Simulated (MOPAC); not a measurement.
# CH5NOSSi (SMILES [H]/N=C(\S)[SiH2]O) at PM6 (electric field (0, 0.1, 0.05) V/angstrom), part 2 of 2

MOPAC 23.2.5.

### Step 3. Energy and one-electron properties at PM6 (COSMO chloroform, electric field (0, 0.1, 0.05) V/angstrom)

Input file mol.sdf:

```

     RDKit          3D

 10  9  0  0  0  0  0  0  0  0999 V2000
    0.4118    1.6169   -0.3520 N   0  0  0  0  0  0  0  0  0  0  0  0
    0.6157    0.4777    0.1249 C   0  0  0  0  0  0  0  0  0  0  0  0
    2.1176    0.0115    0.9775 S   0  0  0  0  0  0  0  0  0  0  0  0
   -0.7738   -0.8109   -0.0867 Si  0  0  0  0  0  4  0  0  0  0  0  0
   -1.9633   -0.0728   -0.8872 O   0  0  0  0  0  0  0  0  0  0  0  0
    1.1379    2.3213   -0.2514 H   0  0  0  0  0  0  0  0  0  0  0  0
    1.7642   -1.2438    1.2368 H   0  0  0  0  0  0  0  0  0  0  0  0
   -0.2453   -1.9265   -0.8685 H   0  0  0  0  0  0  0  0  0  0  0  0
   -1.2234   -1.2172    1.2428 H   0  0  0  0  0  0  0  0  0  0  0  0
   -1.8416    0.8437   -1.1362 H   0  0  0  0  0  0  0  0  0  0  0  0
  2  1  2  0
  3  2  1  0
  4  2  1  0
  5  4  1  0
  6  1  1  0
  7  3  1  0
  8  4  1  0
  9  4  1  0
 10  5  1  0
M  END
$$$$
```

Input file calc.mop:

```
PM6 ENPART EPS=4.71 PI SCFCRT=1D-9 FIELD=(0,0.1,0.05) SUPER 1SCF AUX(PRECISION=6) THREADS=1


N    0.000000  1    0.000000  1    0.000000  1     0   0   0
C    1.251713  1    0.000000  1    0.000000  1     1   0   0
S    1.788847  1  123.748382  1    0.000000  1     2   1   0
Si   1.906823  1  117.004300  1  180.003785  1     2   1   3
O    1.612607  1  106.456191  1    0.043094  1     4   2   1
H    1.016622  1  118.460597  1  359.971730  1     1   2   3
H    1.329626  1   96.652160  1  179.934863  1     3   2   1
H    1.461194  1  108.165388  1  118.841103  1     4   2   1
H    1.461092  1  108.130225  1  241.166764  1     4   2   1
H    0.957488  1  118.258444  1  359.835138  1     5   4   2
```

Launch:

```
obabel mol.sdf -omopin -xk "PM6 ENPART EPS=4.71 PI SCFCRT=1D-9 FIELD=(0,0.1,0.05) SUPER 1SCF AUX(PRECISION=6) THREADS=1" -O calc.mop
mopac calc.mop
```

calc.out:

```text
MOPAC v23.2.5
PM6 CALCULATION RESULTS

 *  PM6        - The PM6 Hamiltonian to be used
 *  FIELD      - AN EXTERNAL ELECTRIC FIELD IS TO BE USED
 *  EPS=4.71   - USE COSMO IMPLICIT SOLVATION MODEL
 *  1SCF       - DO 1 SCF AND THEN STOP
 *  THREADS=1  - MULTI-THREADING NOT USED
 *  SCFCRT     - DEFAULT SCF CRITERION REPLACED BY   0.100E-08
 *  AUX        - OUTPUT AUXILIARY INFORMATION
 *  ENPART     - ENERGY TO BE PARTITIONED INTO COMPONENTS
 *  SUPER      - PRINT SUPERDELOCALIZABILITIES
 *  PI         - BONDS MATRIX, SPLIT INTO SIGMA-PI-DELL COMPONENTS, TO BE PRINTED
PM6 ENPART EPS=4.71 PI SCFCRT=1D-9 FIELD=(0,0.1,0.05) SUPER 1SCF AUX(PRECISION=6) THREADS=1

  ATOM    CHEMICAL      BOND LENGTH      BOND ANGLE     TWIST ANGLE
 NUMBER    SYMBOL       (ANGSTROMS)      (DEGREES)       (DEGREES)
   (I)                     NA:I           NB:NA:I       NC:NB:NA:I       NA    NB    NC
     1       N          0.00000000  *    0.0000000  *    0.0000000  *     0     0     0
     2       C          1.25171300  *    0.0000000  *    0.0000000  *     1     0     0
     3       S          1.78884700  *  123.7483820  *    0.0000000  *     2     1     0
     4      Si          1.90682300  *  117.0043000  * -179.9962150  *     2     1     3
     5       O          1.61260700  *  106.4561910  *    0.0430940  *     4     2     1
     6       H          1.01662200  *  118.4605970  *   -0.0282700  *     1     2     3
     7       H          1.32962600  *   96.6521600  *  179.9348630  *     3     2     1
     8       H          1.46119400  *  108.1653880  *  118.8411030  *     4     2     1
     9       H          1.46109200  *  108.1302250  * -118.8332360  *     4     2     1
    10       H          0.95748800  *  118.2584440  *   -0.1648620  *     5     4     2

          CARTESIAN COORDINATES

    NO.       ATOM           X           Y           Z

     1         N          0.0000      0.0000      0.0000
     2         C          1.2517      0.0000      0.0000
     3         S          2.2455      1.4874      0.0000
     4        Si          2.1175     -1.6989     -0.0001
     5         O          0.9470     -2.8082     -0.0013
     6         H         -0.4845      0.8938      0.0004
     7         H          3.4292      0.8818      0.0015
     8         H          2.9211     -1.8006     -1.2163
     9         H          2.9206     -1.8000      1.2163
    10         H          0.0378     -2.5078      0.0006

           Empirical Formula: C H5 N O S Si  =    10 atoms

      MOLECULAR POINT GROUP   :   Cs

      RHF CALCULATION, NO. OF DOUBLY OCCUPIED LEVELS = 15

          THE ELECTRIC FIELD IS   0.00000   0.10000   0.05000 VOLTS/ANGSTROM

  SCF CRITERION =    0.1000E-08

 -------------------------------------------------------------------------------
 PM6 ENPART EPS=4.71 PI SCFCRT=1D-9 FIELD=(0,0.1,0.05) SUPER 1SCF AUX(PRECISION=6) THREADS=1

     1SCF WAS SPECIFIED, SO BFGS WAS NOT USED
     SCF FIELD WAS ACHIEVED

                              PM6 CALCULATION

          FINAL HEAT OF FORMATION =        -59.25920 KCAL/MOL =    -247.94051 KJ/MOL
          VAN DER WAALS AREA      =        134.59 SQUARE ANGSTROMS

          DIELECTRIC ENERGY       =         -0.33649 EV
          COSMO AREA              =        134.59 SQUARE ANGSTROMS
          COSMO VOLUME            =        128.38 CUBIC ANGSTROMS

          IONIZATION POTENTIAL    =          9.761091 EV
          HOMO LUMO ENERGIES (EV) =         -9.761 -0.399
          NO. OF FILLED LEVELS    =         15
          MOLECULAR WEIGHT        =        107.2021         POINT GROUP:  Cs

          MOLECULAR DIMENSIONS (Angstroms)

            Atom       Atom       Distance
            H    10    H     7     4.79485
            H     6    H     8     4.48153
            H     9    H     8     2.34098

          SCF CALCULATIONS        =          2

          WALL-CLOCK TIME         =      0.035 SECONDS
          COMPUTATION TIME        =      0.035 SECONDS

  ATOM    CHEMICAL      BOND LENGTH      BOND ANGLE     TWIST ANGLE
 NUMBER    SYMBOL       (ANGSTROMS)      (DEGREES)       (DEGREES)
   (I)                     NA:I           NB:NA:I       NC:NB:NA:I       NA    NB    NC
     1       N          0.00000000  *    0.0000000  *    0.0000000  *     0     0     0
     2       C          1.25171300  *    0.0000000  *    0.0000000  *     1     0     0
     3       S          1.78884700  *  123.7483820  *    0.0000000  *     2     1     0
     4      Si          1.90682300  *  117.0043000  * -179.9962150  *     2     1     3
     5       O          1.61260700  *  106.4561910  *    0.0430940  *     4     2     1
     6       H          1.01662200  *  118.4605970  *   -0.0282700  *     1     2     3
     7       H          1.32962600  *   96.6521600  *  179.9348630  *     3     2     1
     8       H          1.46119400  *  108.1653880  *  118.8411030  *     4     2     1
     9       H          1.46109200  *  108.1302250  * -118.8332360  *     4     2     1
    10       H          0.95748800  *  118.2584440  *   -0.1648620  *     5     4     2

                             CARTESIAN COORDINATES

   1    N        0.000000000     0.000000000     0.000000000
   2    C        1.251713000     0.000000000     0.000000000
   3    S        2.245501142     1.487399986     0.000000000
   4   Si        2.117520032    -1.698926756    -0.000112232
   5    O        0.947011466    -2.808165011    -0.001348719
   6    H       -0.484475559     0.893758093     0.000440984
   7    H        3.429190459     0.881774157     0.001501415
   8    H        2.921068847    -1.800629617    -1.216275764
   9    H        2.920597092    -1.800038688     1.216289611
  10    H        0.037849603    -2.507824848     0.000591149

           Empirical Formula: C H5 N O S Si  =    10 atoms

      MOLECULAR POINT GROUP   :   Cs

                  EIGENVALUES
 -32.75984 -30.44384 -29.66696 -21.31218 -19.33797 -16.53644 -16.28482 -14.12972
 -13.66726 -13.34764 -13.07838 -12.22887 -11.05981  -9.77960  -9.76109  -0.39868
  -0.09155   0.07492   0.38136   0.68800   1.43220   1.50630   1.65833   1.82701
   2.02303   2.06844   2.15644   2.44689   3.55237   3.96480   4.25630   4.79967
   4.92576   5.81836   6.35146

           SUPERDELOCALIZABILITIES

 Mulliken electronegativity:        5.079883
 Parr & Pople absolute hardness:    4.681208
 Schuurmann MO shift alpha:        -5.079883

 Ehomo:                            -9.761091
 Elumo:                            -0.398676

  a   n        Dn(r)        De(r)   q(r) - Z(r)

  N   1    -0.332747    -0.571668    -5.419740
  C   2    -0.577953    -0.399674    -4.010842
  S   3    -1.787781    -0.842993    -6.395615
 Si   4    -2.286217    -0.289950    -2.757620
  O   5    -0.946137    -0.175708    -1.965011

 Total:    -5.930835    -2.279993

  a   n        piS(r)

  N   1    -0.185009
  C   2    -0.222145
  S   3    -0.170126
 Si   4    -0.289868
  O   5    -0.106415

 Total:    -0.973562

  a   n       homo-1         homo         lumo       lumo+1

  N   1    31.120743    10.938245     1.478599    30.522585
  C   2    16.778422     1.233619    11.491815    29.640662
  S   3    36.462396    86.876519    32.624173     5.731623
 Si   4     4.781763     0.376509    42.724749     7.995878
  O   5     4.391879     0.198076    38.446914     0.009887

              NET ATOMIC CHARGES AND DIPOLE CONTRIBUTIONS

  ATOM NO.   TYPE          CHARGE      No. of ELECS.   s-Pop       p-Pop       d-Pop
    1          N          -0.419740        5.4197     1.66820     3.75154
    2          C          -0.010842        4.0108     1.21437     2.79647
    3          S          -0.395615        6.3956     1.92062     4.33886     0.13614
    4         Si           0.456603        3.5434     1.12537     1.49611     0.92192
    5          O          -0.551658        6.5517     1.64716     4.90449
    6          H           0.238798        0.7612     0.76120
    7          H           0.249978        0.7500     0.75002
    8          H           0.025381        0.9746     0.97462
    9          H           0.015475        0.9845     0.98452
   10          H           0.391620        0.6084     0.60838
 DIPOLE           X         Y         Z       TOTAL
 POINT-CHG.     2.009    -2.098    -0.051     2.905
 HYBRID        -1.417     1.834     0.015     2.318
 SUM            0.592    -0.264    -0.036     0.649

          ATOMIC ORBITAL ELECTRON POPULATIONS

     Atom    s        px        py        pz      x^2-y^2     xz        z^2       yz        xy
    1  N   1.66820   1.16591   1.40931   1.17632
    2  C   1.21437   0.95466   0.99483   0.84698
    3  S   1.92062   1.12022   1.27204   1.94660   0.03209   0.00182   0.03788   0.00402   0.06033
    4 Si   1.12537   0.42582   0.35349   0.71680   0.15868   0.35845   0.15253   0.06871   0.18354
    5  O   1.64716   1.39536   1.71398   1.79516
    6  H   0.76120
    7  H   0.75002
    8  H   0.97462
    9  H   0.98452
   10  H   0.60838

          SIGMA-PI BOND-ORDER MATRIX

                 S-SIGMA    P-SIGMA      P-PI     S-SIGMA    P-SIGMA      P-PI
                  N  1       N  1       N  1       C  2       C  2       C  2
------------------------------------------------------------------------------
 S-SIGMA  N  1   0.427942
 P-SIGMA  N  1   0.000000   1.518897
   P-PI   N  1   0.000000   0.000000   1.064618
 S-SIGMA  C  2   0.027487   0.313474   0.014331   0.811432
 P-SIGMA  C  2   0.192149   0.436162   0.000562   0.000000   1.611080
   P-PI   C  2   0.000619   0.012438   0.979384   0.000000   0.000000   1.088546
 S-SIGMA  S  3   0.000298   0.002654   0.001423   0.004495   0.032387   0.000839
 P-SIGMA  S  3   0.009885   0.027044   0.007779   0.160453   0.618106   0.004724
   P-PI   S  3   0.005416   0.008166   0.045567   0.000081   0.000877   0.059228
 D-SIGMA  S  3   0.000000   0.000000   0.000000   0.000000   0.000000   0.000000
   D-PI   S  3   0.000000   0.000000   0.000000   0.000000   0.000000   0.000000
  D-DELL  S  3   0.000000   0.000000   0.000000   0.000000   0.000000   0.000000
 S-SIGMA Si  4   0.000005   0.000009   0.000000   0.058389   0.115628   0.000077
 P-SIGMA Si  4   0.002502   0.001506   0.000830   0.214962   0.191132   0.003523
   P-PI  Si  4   0.001224   0.001459   0.005512   0.000589   0.004739   0.017926
 D-SIGMA Si  4   0.000000   0.000000   0.000000   0.000000   0.000000   0.000000
   D-PI  Si  4   0.000000   0.000000   0.000000   0.000000   0.000000   0.000000
  D-DELL Si  4   0.000000   0.000000   0.000000   0.000000   0.000000   0.000000
 S-SIGMA  O  5   0.000229   0.000310   0.000280   0.000019   0.000632   0.000000
 P-SIGMA  O  5   0.001475   0.000443   0.000001   0.005317   0.002800   0.003140
   P-PI   O  5   0.000095   0.000040   0.000412   0.000041   0.000024   0.000121
 S-SIGMA  H  6   0.185702   0.709917   0.002938   0.002863   0.007755   0.002703
 S-SIGMA  H  7   0.000117   0.004283   0.001595   0.000379   0.000374   0.000263
 S-SIGMA  H  8   0.000282   0.000002   0.001852   0.004228   0.003688   0.001757
 S-SIGMA  H  9   0.000288   0.000002   0.001833   0.004322   0.003857   0.001751
 S-SIGMA  H 10   0.000169   0.000990   0.000319   0.000004   0.000208   0.000052

                 S-SIGMA    P-SIGMA      P-PI     D-SIGMA      D-PI      D-DELL
                  S  3       S  3       S  3       S  3       S  3       S  3
------------------------------------------------------------------------------
 S-SIGMA  S  3   0.100802
 P-SIGMA  S  3   0.000000   1.660688
   P-PI   S  3   0.000000   0.000000   0.138335
 D-SIGMA  S  3   0.000000   0.000000   0.000000   0.000000
   D-PI   S  3   0.000000   0.000000   0.000000   0.000000   0.000000
  D-DELL  S  3   0.000000   0.000000   0.000000   0.000000   0.000000   0.000000
 S-SIGMA Si  4   0.000024   0.002935   0.000004   0.000000   0.000000   0.000000
 P-SIGMA Si  4   0.000793   0.002217   0.002451   0.000000   0.000000   0.000000
   P-PI  Si  4   0.000064   0.010593   0.000453   0.000000   0.000000   0.000000
 D-SIGMA Si  4   0.000000   0.000000   0.000000   0.000000   0.000000   0.000000
   D-PI  Si  4   0.000000   0.000000   0.000000   0.000000   0.000000   0.000000
  D-DELL Si  4   0.000000   0.000000   0.000000   0.000000   0.000000   0.000000
 S-SIGMA  O  5   0.000033   0.000547   0.000279   0.000000   0.000000   0.000000
 P-SIGMA  O  5   0.000007   0.001386   0.000010   0.000000   0.000000   0.000000
   P-PI   O  5   0.000038   0.000010   0.000039   0.000000   0.000000   0.000000
 S-SIGMA  H  6   0.000120   0.003661   0.012170   0.000000   0.000000   0.000000
 S-SIGMA  H  7   0.057625   0.810581   0.000315   0.000000   0.000000   0.000000
 S-SIGMA  H  8   0.000001   0.000350   0.001627   0.000000   0.000000   0.000000
 S-SIGMA  H  9   0.000001   0.000358   0.001644   0.000000   0.000000   0.000000
 S-SIGMA  H 10   0.000001   0.000061   0.000008   0.000000   0.000000   0.000000

                 S-SIGMA    P-SIGMA      P-PI     D-SIGMA      D-PI      D-DELL
                 Si  4      Si  4      Si  4      Si  4      Si  4      Si  4
------------------------------------------------------------------------------
 S-SIGMA Si  4   0.947456
 P-SIGMA Si  4   0.000000   1.670011
   P-PI  Si  4   0.000000   0.000000   0.241672
 D-SIGMA Si  4   0.000000   0.000000   0.000000   0.000000
   D-PI  Si  4   0.000000   0.000000   0.000000   0.000000   0.000000
  D-DELL Si  4   0.000000   0.000000   0.000000   0.000000   0.000000   0.000000
 S-SIGMA  O  5   0.030969   0.235610   0.002620   0.000000   0.000000   0.000000
 P-SIGMA  O  5   0.102123   0.113801   0.009674   0.000000   0.000000   0.000000
   P-PI   O  5   0.000143   0.000834   0.170016   0.000000   0.000000   0.000000
 S-SIGMA  H  6   0.002803   0.005660   0.001143   0.000000   0.000000   0.000000
 S-SIGMA  H  7   0.000005   0.004509   0.000738   0.000000   0.000000   0.000000
 S-SIGMA  H  8   0.316736   0.442788   0.004780   0.000000   0.000000   0.000000
 S-SIGMA  H  9   0.315172   0.444266   0.005044   0.000000   0.000000   0.000000
 S-SIGMA  H 10   0.002434   0.002627   0.005100   0.000000   0.000000   0.000000

                 S-SIGMA    P-SIGMA      P-PI     S-SIGMA    S-SIGMA    S-SIGMA
                  O  5       O  5       O  5       H  6       H  7       H  8
------------------------------------------------------------------------------
 S-SIGMA  O  5   0.459925
 P-SIGMA  O  5   0.000000   0.873641
   P-PI   O  5   0.000000   0.000000   0.176563
 S-SIGMA  H  6   0.000035   0.000220   0.000096   0.938551
 S-SIGMA  H  7   0.000134   0.000006   0.000011   0.000021   0.881182
 S-SIGMA  H  8   0.001260   0.005597   0.001550   0.000367   0.000112   0.800448
 S-SIGMA  H  9   0.001272   0.005830   0.001568   0.000376   0.000113   0.011141
 S-SIGMA  H 10   0.185696   0.621810   0.001524   0.000002   0.000000   0.002329

                 S-SIGMA    S-SIGMA
                  H  9       H 10
------------------------------
 S-SIGMA  H  9   0.801142
 S-SIGMA  H 10   0.002304   0.825639

            For more detail of energy partitioning, add keyword 'LARGE'

                    Total contribution from hydrogen bonds:         0.000 disp.:    0.000 Tot:     0.000 kcal/mol

***  SUMMARY OF ENERGY PARTITION  ***
 ---------------------------------------
     ONE-CENTER TERMS

 ELECTRON-NUCLEAR  (ONE-ELECTRON)        -1349.8145 EV
 ELECTRON-ELECTRON (TWO-ELECTRON)          555.7693 EV

 TOTAL OF ONE-CENTER TERMS                -794.0452 EV
 ---------------------------------------
     TWO-CENTER TERMS

 RESONANCE ENERGY                         -118.8210 EV
 EXCHANGE ENERGY                           -45.6555 EV

 EXCHANGE + RESONANCE ENERGY:             -164.4765 EV

 ELECTRON-ELECTRON REPULSION              1823.3737 EV
 ELECTRON-NUCLEAR ATTRACTION             -3726.5101 EV
 NUCLEAR-NUCLEAR REPULSION                1951.9995 EV

 TOTAL ELECTROSTATIC INTERACTION            48.8631 EV

 GRAND TOTAL OF TWO-CENTER TERMS          -115.6134 EV
 ---------------------------------------
 ETOT (EONE + ETWO)                       -909.6586 EV

 *                    *
 * JOB ENDED NORMALLY *
 *                    *

 TOTAL JOB TIME:             0.05 SECONDS

 == MOPAC DONE ==
```

It took 0.06 s on 1 thread of Arm Neoverse N1, shared host.

Atomic charges (e):

```
atom  program's own
  N1         -0.420
  C2         -0.011
  S3         -0.396
 Si4         +0.457
  O5         -0.552
  H6         +0.239
  H7         +0.250
  H8         +0.025
  H9         +0.015
 H10         +0.392
```

### Step 4. Results

The summary covers parts 1 to 2.

At PM6 (electric field (0, 0.1, 0.05) V/angstrom):

| quantity | value |
| --- | --- |
| gas phase: dipole moment | 0.38 D |
| gas phase: HOMO–LUMO gap | 9.12 eV |
| gas phase: heat of formation | -52.2 kcal/mol |
| COSMO, chloroform: dipole moment | 0.65 D |
| COSMO, chloroform: HOMO–LUMO gap | 9.36 eV |
| COSMO, chloroform: heat of formation | -59.3 kcal/mol |
| energy change from gas to solvent at fixed shape | -0.304 eV |

**Reading.** The solvent model (COSMO, chloroform) lowers the energy by 0.30 eV (−29.3 kJ/mol) at the same shape. It holds the electrostatic part alone, without cavity or dispersion terms.
